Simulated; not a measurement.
# Be2ZnO3: further runs on a relaxed guess, part 3 of 3

The task, for Be2ZnO3: see whether it has a gap, which orbitals make up the states near it and how charge is shared, tighten the relaxation, compute its phonons and get the carriers' masses.

DFT PBE, scalar-relativistic, plane waves, PAW. Earlier steps stand in the parts before.

**5. Zone-centre modes**

input.yaml

```yaml
crystal:
  lattice:
    - [-1.4221392763, 1.4221392763, 6.3293109746]
    - [1.4221392763, -1.4221392763, 6.3293109746]
    - [1.4221392763, 1.4221392763, -6.3293109746]
  atoms:
    - { symbol: Be, position: [0.8221215783, 0.8221215783, 0.0] }
    - { symbol: Be, position: [0.1778784217, 0.1778784217, 0.0] }
    - { symbol: Zn, position: [0.5, 0.5, 0.0] }
    - { symbol: O, position: [0.8931200862, 0.3931200862, 0.5] }
    - { symbol: O, position: [0.25, 0.75, 0.5] }
    - { symbol: O, position: [0.6068799138, 0.1068799138, 0.5] }
basis:
  ecutwfc: 420
kpoints:
  mp_grid: { grid: [12, 12, 12] }
hamiltonian:
  xc: pbe
scf:
  occupations: { method: fixed }
output:
  eigenvalues: true
phonons:
  method: dfpt
  dielectric: true
  rigid_motions: translations
  eigenvectors: true
```

Started as:

```console
> dft run input.yaml --threads 1 --pin off --max-ram 2560MiB --backend cpu --events-out ev --progress --plain --runs-dir out
```

Output:

```text
Warning: RAYON_NUM_THREADS=1 ignored (pool sized by the plan → 1); use --threads N
Engine: dft, aarch64-unknown-linux-gnu
Pseudopotentials: kind: paw
Pseudopotential: Be, paw, valence charge 2, recommended cutoff 420 eV (normal), Be.paw
Pseudopotential: Zn, paw, valence charge 12, recommended cutoff 420 eV (normal), Zn.paw
Pseudopotential: O, paw, valence charge 6, recommended cutoff 420 eV (normal), O.paw
Functional definition: PBE
  parameter kappa = 0.804
  parameter beta = 0.06672455060314922
  exchange = pbe_x(kappa = kappa, mu = beta*pi^2/3)
  correlation = pbe_c(beta = beta)
Crystal: 6 atoms, lattice volume = 51.204 Å³
Basis set: ecut = 420 eV, 985 PW (Γ), exchange–correlation on 90×90×90 points (8 copies of the dense FFT grid, shifted against one another)
Bands: 23, of which v1, the nominal top of the filled ones, is band 17 counted from 1 (16 counted from 0)
Symmetry: 8 space group operations
k-points: 868 of 1728 (irreducible under 1 space group operation, time reversal used)
Non-local potential: Be, projectors of the file, l = 0: 2, l = 1: 2, l = 2: 1
Non-local potential: Zn, projectors of the file, l = 0: 2, l = 1: 2, l = 2: 3, l = 3: 1
Non-local potential: O, projectors of the file, l = 0: 2, l = 1: 2, l = 2: 1
PAW form: soft (Blöchl's): semilocal exchange-correlation on the pseudo side does not see the compensation charge
PAW one-centre angular grid: Be, 110 points (default); XC on 64 Gauss nodes
PAW one-centre angular grid: Zn, 590 points (default); XC on 64 Gauss nodes
PAW one-centre angular grid: O, 110 points (default); XC on 64 Gauss nodes
Initial density: superposition of atomic densities (neutral atoms: chi_scale 0, normalization atom), corrected by the library's trained network
Initial wavefunctions: pseudopotential atomic-orbital guess
Functional: x = pbe(κ = 0.804, μ = 0.2195149727645171), c = pbe(β = 0.06672455060314922)
SCF iter   1: F=—  HF=-5212.697164 eV  |F-HF|=—  |Δ(HF+E_count)|=         —  Δρ=1.45e-3  dr2=8.69e-4  ethr=1.77e-3  ⟨swp⟩=5.0  Hψ=86312  notcnv=0  defer=3428
preconditioner: auto → none  [insulator: Δε(μ)=3.081 eV  Ē_g=15.666 eV  n_scr=12 (ndim 8)  ℏωp=30.3 eV  f_vac=0.000  ε∞_Penn≈4.7]
SCF iter   2: F=—  HF=-5212.697673 eV  |F-HF|=—  |Δ(HF+E_count)|=   5.09e-4  Δρ=8.80e-4  dr2=2.44e-4  ethr=2.56e-6  ⟨swp⟩=2.0  Hψ=43157  notcnv=0  defer=3472
SCF iter   3: F=—  HF=-5212.697697 eV  |F-HF|=—  |Δ(HF+E_count)|=   2.40e-5  Δρ=3.90e-4  dr2=4.91e-5  ethr=7.17e-7  ⟨swp⟩=2.1  Hψ=32535  notcnv=0  defer=3472
SCF iter   4: F=—  HF=-5212.697716 eV  |F-HF|=—  |Δ(HF+E_count)|=   1.97e-5  Δρ=1.76e-4  dr2=1.00e-5  ethr=1.44e-7  ⟨swp⟩=2.1  Hψ=30954  notcnv=0  defer=1341
SCF iter   5: F=—  HF=-5212.697719 eV  |F-HF|=—  |Δ(HF+E_count)|=   2.80e-6  Δρ=3.57e-5  dr2=3.71e-7  ethr=2.95e-8  ⟨swp⟩=2.3  Hψ=32534  notcnv=0  defer=1228
SCF iter   6: F=—  HF=-5212.697745 eV  |F-HF|=—  |Δ(HF+E_count)|=   2.58e-5  Δρ=1.17e-5  dr2=3.36e-8  ethr=1.09e-9  ⟨swp⟩=2.0  Hψ=30880  notcnv=0  defer=1228
SCF iter   7: F=—  HF=-5212.697745 eV  |F-HF|=—  |Δ(HF+E_count)|=   3.49e-8  Δρ=5.72e-6  dr2=9.63e-9  ethr=9.90e-11  ⟨swp⟩=2.0  Hψ=30922  notcnv=0  defer=1228
SCF iter   8: F=—  HF=-5212.697745 eV  |F-HF|=—  |Δ(HF+E_count)|=  8.42e-10  Δρ=1.36e-6  dr2=8.24e-10  ethr=2.83e-11  ⟨swp⟩=2.0  Hψ=30888  notcnv=0  defer=1228
SCF iter   9: F=-5212.697745 eV  HF=-5212.697745 eV  |F-HF|=5.09e-11  |Δ(HF+E_count)|=  1.20e-10  Δρ=4.00e-7  dr2=4.00e-11  ethr=1.00e-12  ⟨swp⟩=9.3  Hψ=128540  notcnv=0
SCF 1 converged in 9 iterations: F = -5212.697745 eV  dr2 = 4.00e-11
NSCF: frozen V_eff on 3 k-points
DFPT response loops at Γ: preconditioner auto → Resta (q_TF=auto, 2.548 Å⁻¹)  ε∞=4.4 (no band partly filled); β = 1.00, the filter's whole step (`scf.mixing.beta` (0.50) is not read by the response loops at its default; to damp them type it under 1.00, their step now; it binds the ground state too); Broyden in place of MSR1
the response loops of the zone centre start from zero, take more passes and end by a threshold: the memory limit or budget leaves too little room for the subspace of the ground state's own states beside the solves, or none could be made (phonons.method)
Step cancelled. What follows is not a result of the run: it is the report of the last solve that finished, which converged after 9 SCF iterations.
Free energy (F): -5212.697745 eV
Harris-Foulkes:  -5212.697745 eV  (|F-HF|=5.09e-11)
Internal energy: -5212.697745 eV  (E = F + TS)
E sigma→0 (E₀):  -5212.697745 eV
Fermi energy:    6.884449 eV
--- Per-component energies (eV) ---
  E_band       = 28.785903
  E_kinetic    = 702.115920
  E_local      = -2850.377079  (includes V_loc(G=0)·N_el)
  E_nonlocal   = 771.539304
  E_hartree    = 1147.609413
  E_xc         = -398.390216
  E_vxc        = -376.665657  (∫ρ·V_xc dr)
  E_paw        = -2425.384722  (= ΣΔE_a)
  E_vpaw       = -513.052400  (= ΣTr[D̂ρ^β])
  E_aug_tail   = 0.007044  (compensation charges beyond the density's cutoff)
  E_ewald      = -2159.817410
  E_smearing   = -0.000000  (= −TS)
  E_closure    = -0.000000  (closes the sum)
  Σ components = -5212.697745   (vs F -5212.697745, Δ=0.00e0)
--- Band table (eV; the first three rows and the last of 868) ---
  k-point 0: bands = ["-11.7689", "-10.7743", "-10.1720", "0.9361", "1.0031", "1.6789", "1.6789", "2.4508", "2.9222", "3.6364", "4.0942", "4.0942", "4.9036", "4.9036", "6.0217", "6.8844", "6.8844", "9.9679", "13.7849", "14.0285", "17.8861", "20.2659", "20.9666"]
  k-point 1: bands = ["-11.6678", "-10.7222", "-10.1475", "0.9821", "1.0341", "1.6184", "1.6637", "2.3914", "2.7336", "3.4981", "4.0075", "4.1793", "4.7043", "4.8254", "6.0186", "6.4818", "6.7892", "10.4390", "14.2686", "14.4034", "17.9380", "20.0573", "20.2921"]
  k-point 2: bands = ["-11.3822", "-10.5808", "-10.0896", "1.1034", "1.1257", "1.4735", "1.6485", "2.2316", "2.4412", "3.0368", "3.7009", "4.1393", "4.5715", "4.6692", "5.7185", "5.9657", "6.4952", "11.2722", "15.3207", "15.5027", "17.9705", "19.0273", "19.4394"]
  k-point 867: bands = ["-11.5689", "-11.1939", "-9.9408", "0.8333", "1.1089", "1.7120", "1.7120", "2.4508", "2.7343", "3.7779", "3.7779", "4.5315", "4.8821", "5.4175", "5.4175", "6.6375", "6.6375", "10.9051", "13.1037", "14.0635", "17.9300", "20.2495", "21.2019"]
End of that report.
Error: SIGTERM received: cancelled by the caller after 5 completed zone-centre DFPT responses
```

It took 34 min on 1 thread of Arm Neoverse V2, shared host.

Time ran out before the run ended; nothing from it is used below.

**6. Seeking the band edges over the whole zone**

input.yaml, as its differences from that of step 5:

```diff
@@ -16,2 +16,3 @@
   mp_grid: { grid: [12, 12, 12] }
+  band_path: { path: [VBM, CBM], npoints: 2 }
 hamiltonian:
@@ -19,9 +20,12 @@
 scf:
-  occupations: { method: fixed }
+  occupations: { method: gaussian, width: 0.02 }
 output:
+  forces: false
+  stress: false
   eigenvalues: true
-phonons:
-  method: dfpt
-  dielectric: true
-  rigid_motions: translations
-  eigenvectors: true
+checkpoint:
+  read: start.run
+  write: ck
+  compress: false
+  write_wavefunctions: false
+  write_every: 100000
```

Started as:

```console
> dft run input.yaml --threads 1 --pin off --max-ram 2560MiB --backend cpu --events-out ev --progress --plain --runs-dir out
```

Output, shortened:

```text
[...]
SCF converged after 6 iterations
Free energy (F): -5212.697782 eV
[...]
E sigma→0 (E₀):  -5212.697782 eV
Fermi energy:    8.426226 eV
[...]
--- Band table (eV; the first three rows and the last of 163) ---
  k-point 0: bands = ["-11.7689", "-10.7743", "-10.1720", "0.9361", "1.0031", "1.6789", "1.6789", "2.4508", "2.9222", "3.6364", "4.0942", "4.0942", "4.9036", "4.9036", "6.0217", "6.8845", "6.8845", "9.9679", "13.7850", "14.0285", "17.8861", "20.2659", "20.9666"]
[...]
```

Run time: 33 s. Hardware: 1 thread of Arm Neoverse V2, shared host; peak memory 0.45 GiB.

start.run is the saved state of the run that this one goes on from.

**7. Levels beside the edges**

input.yaml, as its differences from that of step 6:

```diff
@@ -16,3 +16,2 @@
   mp_grid: { grid: [12, 12, 12] }
-  band_path: { path: [VBM, CBM], npoints: 2 }
 hamiltonian:
@@ -25,2 +24,35 @@
   eigenvalues: true
+  eigenstates:
+    kpoints:
+      - [0.0, 0.0, 0.0]
+      - [-0.00452681, 0.00452681, 0.00452681]
+      - [0.00452681, -0.00452681, -0.00452681]
+      - [0.00452681, -0.00452681, 0.00452681]
+      - [-0.00452681, 0.00452681, -0.00452681]
+      - [0.020146823, 0.020146823, -0.020146823]
+      - [-0.020146823, -0.020146823, 0.020146823]
+      - [0.0, 0.0, 0.006401876]
+      - [0.0, 0.0, -0.006401876]
+      - [0.011045017, 0.017446893, -0.011045017]
+      - [-0.011045017, -0.017446893, 0.011045017]
+      - [0.017446893, 0.011045017, -0.011045017]
+      - [-0.017446893, -0.011045017, 0.011045017]
+      - [0.011631773, 0.011631773, -0.006404664]
+      - [-0.011631773, -0.011631773, 0.006404664]
+      - [0.0, 0.0, 0.0]
+      - [-0.00452681, 0.00452681, 0.00452681]
+      - [0.00452681, -0.00452681, -0.00452681]
+      - [0.00452681, -0.00452681, 0.00452681]
+      - [-0.00452681, 0.00452681, -0.00452681]
+      - [0.020146823, 0.020146823, -0.020146823]
+      - [-0.020146823, -0.020146823, 0.020146823]
+      - [0.0, 0.0, 0.006401876]
+      - [0.0, 0.0, -0.006401876]
+      - [0.011045017, 0.017446893, -0.011045017]
+      - [-0.011045017, -0.017446893, 0.011045017]
+      - [0.017446893, 0.011045017, -0.011045017]
+      - [-0.017446893, -0.011045017, 0.011045017]
+      - [0.011631773, 0.011631773, -0.006404664]
+      - [-0.011631773, -0.011631773, 0.006404664]
+    e_range: [-4.583454, 4.583454]
 checkpoint:
```

Started as:

```console
> dft run input.yaml --threads 1 --pin off --max-ram 2560MiB --backend cpu --events-out ev --progress --plain --runs-dir out
```

Output, shortened:

```text
[...]
NSCF: frozen V_eff on 30 k-points
SCF converged after 6 iterations
Free energy (F): -5212.697782 eV
[...]
E sigma→0 (E₀):  -5212.697782 eV
Fermi energy:    8.426226 eV
[...]
--- Band table (eV; the first three rows and the last of 163) ---
  k-point 0: bands = ["-11.7689", "-10.7743", "-10.1720", "0.9361", "1.0031", "1.6789", "1.6789", "2.4508", "2.9222", "3.6364", "4.0942", "4.0942", "4.9036", "4.9036", "6.0217", "6.8845", "6.8845", "9.9679", "13.7850", "14.0285", "17.8861", "20.2659", "20.9666"]
[...]
```

Run time: 27 s. Hardware: 1 thread of Arm Neoverse V2, shared host; peak memory 0.45 GiB.

The search puts the valence top at k = (0.000, 0.000, 0.000) and the conduction bottom at (0.000, 0.000, 0.000), 3.08 eV apart.

Curvature masses (electron masses; step 0.02 1/Å; n/a where the band is flat or the point is no extremum):

```tsv
carrier	band	x	y	z	[110]	[101]	[011]	[111]
hole	17	12.58	12.58	1.89	2.62	3.28	3.28	2.32
hole	16	0.44	0.44	1.89	0.51	0.71	0.71	0.67
electron	18	0.45	0.45	0.42	0.45	0.44	0.44	0.44
```

**8. Outcome**

What follows sums up all 3 parts.

| quantity | value |
| --- | --- |
| gap | 3.08 eV, direct on the path |
| Bader charges | Be +1.73, Zn +1.18, O -1.72 to -1.46 e |
| gap over the zone | 3.08 eV, direct |
| valence top, conduction bottom (fractional k) | (0.000, 0.000, 0.000), (0.000, 0.000, 0.000) |
| hole masses | 0.44 to 12.58 m0 along the directions sampled |
| electron masses | 0.42 to 0.45 m0 along the directions sampled |

What this shows: The gap is 3.08 eV, with the valence top at Γ and the conduction bottom at Γ on the path. Of the projected weight, the top eV of the valence band is O 2p (85 %), and the lowest eV of the conduction band Zn 4s (44 %) and O 2p (26 %). Bader charges reach 1.7 e, yet ELF peaks on the O–Be line (0.87): the bond is polar, with a covalent part. The curvatures give 0.42 to 0.45 m0 for electrons and 0.44 to 12.58 m0 for holes. These cover the sampled directions only.
